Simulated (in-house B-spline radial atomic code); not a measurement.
# Rg³⁶⁺: excited configurations in jj coupling

Aim: the energies of several excited configurations of Rg³⁶⁺ above a reference configuration, each from its own self-consistent run.

Method: Dirac-Hartree-Fock, average of configuration, Fermi nucleus, basis-set limit. Code: in-house B-spline radial atomic code version 1.

## (1) What is computed

| Property | Result |
| --- | --- |
| element | roentgenium (Z = 111) |
| charge | +36 |
| electrons | 75 |
| configuration | 1s2 2s2 2p6 3s2 3p6 3d10 4s2 4p6 4d10 4f14 5s2 5p6 5d-4 5d+3 |
| Hamiltonian | Dirac-Coulomb |
| nucleus | Fermi, rms radius 6.052 fm |

In configurations, a minus sign after the shell means j = l − 1/2 and a plus sign j = l + 1/2; the count of electrons follows.

The configuration is taken from the isoelectronic series, and need not be the lowest at this charge.

Settings, as recorded:

```ini
Z = 111
electrons = 75.0
configuration = 1s2 2s2 2p6 3s2 3p6 3d10 4s2 4p6 4d10 4f14 5s2 5p6 5d-4 5d+3
hamiltonian = dirac
method = hf
spin_polarised = False
nucleus = fermi
rms_radius = 6.0522139476378785
mass_number = 282
atomic_mass = 282.169343
speed_of_light = 137.035999084
```

From the earlier run of the reference: total energy -45576.511677 hartree. Levels, eight at most:

| orbital | occupation | energy (eV) | <r> (bohr) |
| --- | --- | --- | --- |
| 4d5/2 | 6 | -2621.46 | 0.2706 |
| 4f5/2 | 6 | -2126.70 | 0.2491 |
| 4f7/2 | 8 | -2090.68 | 0.2541 |
| 5s1/2 | 2 | -1825.15 | 0.4470 |
| 5p1/2 | 2 | -1712.76 | 0.4518 |
| 5p3/2 | 4 | -1473.94 | 0.5157 |
| 5d3/2 | 4 | -1302.72 | 0.5292 |
| 5d5/2 | 3 | -1264.49 | 0.5460 |

## (2) Configuration 1s2 2s2 2p6 3s2 3p6 3d10 4s2 4p6 4d10 4f14 5s2 5p-1 5p+4 5d-1 5d+6 9d+1

The settings differ from step 1 so:

```diff
@@ -2,3 +2,3 @@
 electrons = 75.0
-configuration = 1s2 2s2 2p6 3s2 3p6 3d10 4s2 4p6 4d10 4f14 5s2 5p6 5d-4 5d+3
+configuration = 1s2 2s2 2p6 3s2 3p6 3d10 4s2 4p6 4d10 4f14 5s2 5p-1 5p+4 5d-1 5d+6 9d+1
 hamiltonian = dirac
```

From the run's result record (rounded, not every field):

```text
{
  "status": "converged",
  "iterations": 9,
  "energy [hartree]": {"total": -45520.7227106, "kinetic": 64445.9372079, "nuclear": -122175.870514, "coulomb": 12820.4432725, "exact_exchange": -611.232676641},
  "breit [hartree]": {"gaunt": 85.07275, "retardation": -8.617939, "frequency_dependence": -2.465305},
  "qed [hartree]": {"uehling": -28.94224, "wichmann_kroll": 1.81943},
  "recoil [hartree]": 0.04376034,
  "orbitals [hartree, bohr; first row names the columns]": [
    ["name", "occ", "eps", "<r>"],
    ["1s1/2", 2.0, -6945.3996, 0.0099942],
    ["2s1/2", 2.0, -1448.7014, 0.040979],
    ["2p1/2", 2.0, -1409.6174, 0.031924],
    ["2p3/2", 4.0, -1030.9511, 0.045095],
    ["3s1/2", 2.0, -423.15304, 0.10837],
    ["3p1/2", 2.0, -404.52204, 0.10036],
    ["3p3/2", 4.0, -312.37974, 0.12364],
    ["3d3/2", 4.0, -283.76941, 0.10558],
    ["3d5/2", 6.0, -267.99509, 0.11191],
    ["4s1/2", 2.0, -152.3096, 0.23168],
    ["4p1/2", 2.0, -143.17576, 0.2276],
    ["4p3/2", 4.0, -116.50656, 0.26788],
    ["4d3/2", 4.0, -102.41325, 0.25924],
    ["4d5/2", 6.0, -98.129328, 0.26968],
    ["4f5/2", 6.0, -79.833924, 0.24842],
    ["4f7/2", 8.0, -78.591733, 0.25356],
    ["5s1/2", 2.0, -68.304022, 0.44533],
    ["5p1/2", 1.0, -64.007154, 0.44854],
    ["5p3/2", 4.0, -55.616142, 0.51268],
    ["5d3/2", 1.0, -48.940777, 0.52573],
    ["5d5/2", 6.0, -47.726587, 0.54182],
    ["9d5/2", 1.0, -10.810515, 2.499]
  ],
  "sum_r [bohr^k]": {"-1": 1101.493, "1": 20.18166, "2": 13.77317},
  "energy_minus_base [hartree]": 55.7889665
}
```

Run time: 1.2 s. Hardware: 1 thread, shared host.

energy_minus_base is the energy less that of the reference run.

## (3) Run with 1s2 2s2 2p6 3s2 3p6 3d10 4s2 4p6 4d10 4f14 5s2 5p6 5d-1 5d+6

The settings differ from step 2 so:

```diff
@@ -2,3 +2,3 @@
 electrons = 75.0
-configuration = 1s2 2s2 2p6 3s2 3p6 3d10 4s2 4p6 4d10 4f14 5s2 5p-1 5p+4 5d-1 5d+6 9d+1
+configuration = 1s2 2s2 2p6 3s2 3p6 3d10 4s2 4p6 4d10 4f14 5s2 5p6 5d-1 5d+6
 hamiltonian = dirac
```

Main fields:

```text
{
  "status": "converged",
  "iterations": 9,
  "energy [hartree]": {"total": -45572.4848876, "kinetic": 64529.793062, "nuclear": -122429.855936, "coulomb": 12942.8484073, "exact_exchange": -615.270420785},
  "breit [hartree]": {"gaunt": 85.22677, "retardation": -8.632116, "frequency_dependence": -2.458395},
  "qed [hartree]": {"uehling": -28.9547, "wichmann_kroll": 1.820398},
  "recoil [hartree]": 0.04366937,
  "orbitals [hartree, bohr; first row names the columns]": [
    ["name", "occ", "eps", "<r>"],
    ["1s1/2", 2.0, -6943.2593, 0.0099944],
    ["2s1/2", 2.0, -1446.7957, 0.040982],
    ["2p1/2", 2.0, -1407.7167, 0.031925],
    ["2p3/2", 4.0, -1029.0602, 0.045098],
    ["3s1/2", 2.0, -421.39122, 0.10838],
    ["3p1/2", 2.0, -402.78888, 0.10036],
    ["3p3/2", 4.0, -310.63273, 0.12366],
    ["3d3/2", 4.0, -282.01345, 0.1056],
    ["3d5/2", 6.0, -266.23439, 0.11194],
    ["4s1/2", 2.0, -150.69068, 0.23182],
    ["4p1/2", 2.0, -141.61314, 0.22748],
    ["4p3/2", 4.0, -114.92137, 0.26821],
    ["4d3/2", 4.0, -100.84095, 0.2597],
    ["4d5/2", 6.0, -96.540186, 0.2701],
    ["4f5/2", 6.0, -78.236394, 0.24896],
    ["4f7/2", 8.0, -76.985033, 0.25407],
    ["5s1/2", 2.0, -67.145519, 0.44687],
    ["5p1/2", 2.0, -62.631601, 0.45072],
    ["5p3/2", 4.0, -54.439362, 0.51534],
    ["5d3/2", 1.0, -47.887078, 0.5285],
    ["5d5/2", 6.0, -46.562673, 0.54582]
  ],
  "sum_r [bohr^k]": {"-1": 1103.781, "1": 18.18956, "2": 7.091014},
  "energy_minus_base [hartree]": 4.02678954
}
```

Run time: 0.99 s. Hardware: 1 thread, shared host.

## (4) 1s2 2s2 2p6 3s2 3p6 3d10 4s2 4p6 4d10 4f14 5s2 5p6 5d-3 5d+4

The settings differ from step 3 so:

```diff
@@ -2,3 +2,3 @@
 electrons = 75.0
-configuration = 1s2 2s2 2p6 3s2 3p6 3d10 4s2 4p6 4d10 4f14 5s2 5p6 5d-1 5d+6
+configuration = 1s2 2s2 2p6 3s2 3p6 3d10 4s2 4p6 4d10 4f14 5s2 5p6 5d-3 5d+4
 hamiltonian = dirac
```

Main fields:

```text
{
  "status": "converged",
  "iterations": 9,
  "energy [hartree]": {"total": -45575.1424819, "kinetic": 64537.9634077, "nuclear": -122447.190997, "coulomb": 12948.1138955, "exact_exchange": -614.028787665},
  "breit [hartree]": {"gaunt": 85.25883, "retardation": -8.63194, "frequency_dependence": -2.45622},
  "qed [hartree]": {"uehling": -28.95427, "wichmann_kroll": 1.820372},
  "recoil [hartree]": 0.04367294,
  "orbitals [hartree, bohr; first row names the columns]": [
    ["name", "occ", "eps", "<r>"],
    ["1s1/2", 2.0, -6943.0996, 0.0099944],
    ["2s1/2", 2.0, -1446.6596, 0.040982],
    ["2p1/2", 2.0, -1407.6128, 0.031927],
    ["2p3/2", 4.0, -1028.898, 0.045098],
    ["3s1/2", 2.0, -421.2906, 0.10839],
    ["3p1/2", 2.0, -402.70178, 0.10036],
    ["3p3/2", 4.0, -310.52687, 0.12366],
    ["3d3/2", 4.0, -281.96559, 0.10558],
    ["3d5/2", 6.0, -266.10353, 0.11196],
    ["4s1/2", 2.0, -150.60237, 0.23184],
    ["4p1/2", 2.0, -141.577, 0.22742],
    ["4p3/2", 4.0, -114.82392, 0.26826],
    ["4d3/2", 4.0, -100.8416, 0.25965],
    ["4d5/2", 6.0, -96.404723, 0.27056],
    ["4f5/2", 6.0, -78.182381, 0.24906],
    ["4f7/2", 8.0, -76.882668, 0.25409],
    ["5s1/2", 2.0, -67.097256, 0.44698],
    ["5p1/2", 2.0, -62.839235, 0.45147],
    ["5p3/2", 4.0, -54.257442, 0.51556],
    ["5d3/2", 3.0, -47.878689, 0.52874],
    ["5d5/2", 4.0, -46.500505, 0.54584]
  ],
  "sum_r [bohr^k]": {"-1": 1103.938, "1": 18.16169, "2": 7.05689},
  "energy_minus_base [hartree]": 1.36919523
}
```

It took 1 s on 1 thread, shared host.

## (5) Energies above the reference

| net move | configuration | energy above the reference (eV) | largest <r> (bohr) |
| --- | --- | --- | --- |
| 5d3/2 → 5d5/2 | 1s2 2s2 2p6 3s2 3p6 3d10 4s2 4p6 4d10 4f14 5s2 5p6 5d-3 5d+4 | 37.258 | 0.546 |
| 3×5d3/2 → 3×5d5/2 | 1s2 2s2 2p6 3s2 3p6 3d10 4s2 4p6 4d10 4f14 5s2 5p6 5d-1 5d+6 | 109.57 | 0.546 |
| 3×5d3/2, 5p1/2 → 3×5d5/2, 9d5/2 | 1s2 2s2 2p6 3s2 3p6 3d10 4s2 4p6 4d10 4f14 5s2 5p-1 5p+4 5d-1 5d+6 9d+1 | 1518.10 | 2.50 |

**Reading.** At the bottom stands 5d3/2 → 5d5/2 (37.258 eV), at the top 3×5d3/2, 5p1/2 → 3×5d5/2, 9d5/2 (1518.10 eV). 1 of them lies more than 2 % above the ionisation threshold that Koopmans' theorem gives (1264.49 eV), where such states can decay by emitting an electron. These are averages over configurations, without correlation, not spectroscopic levels.
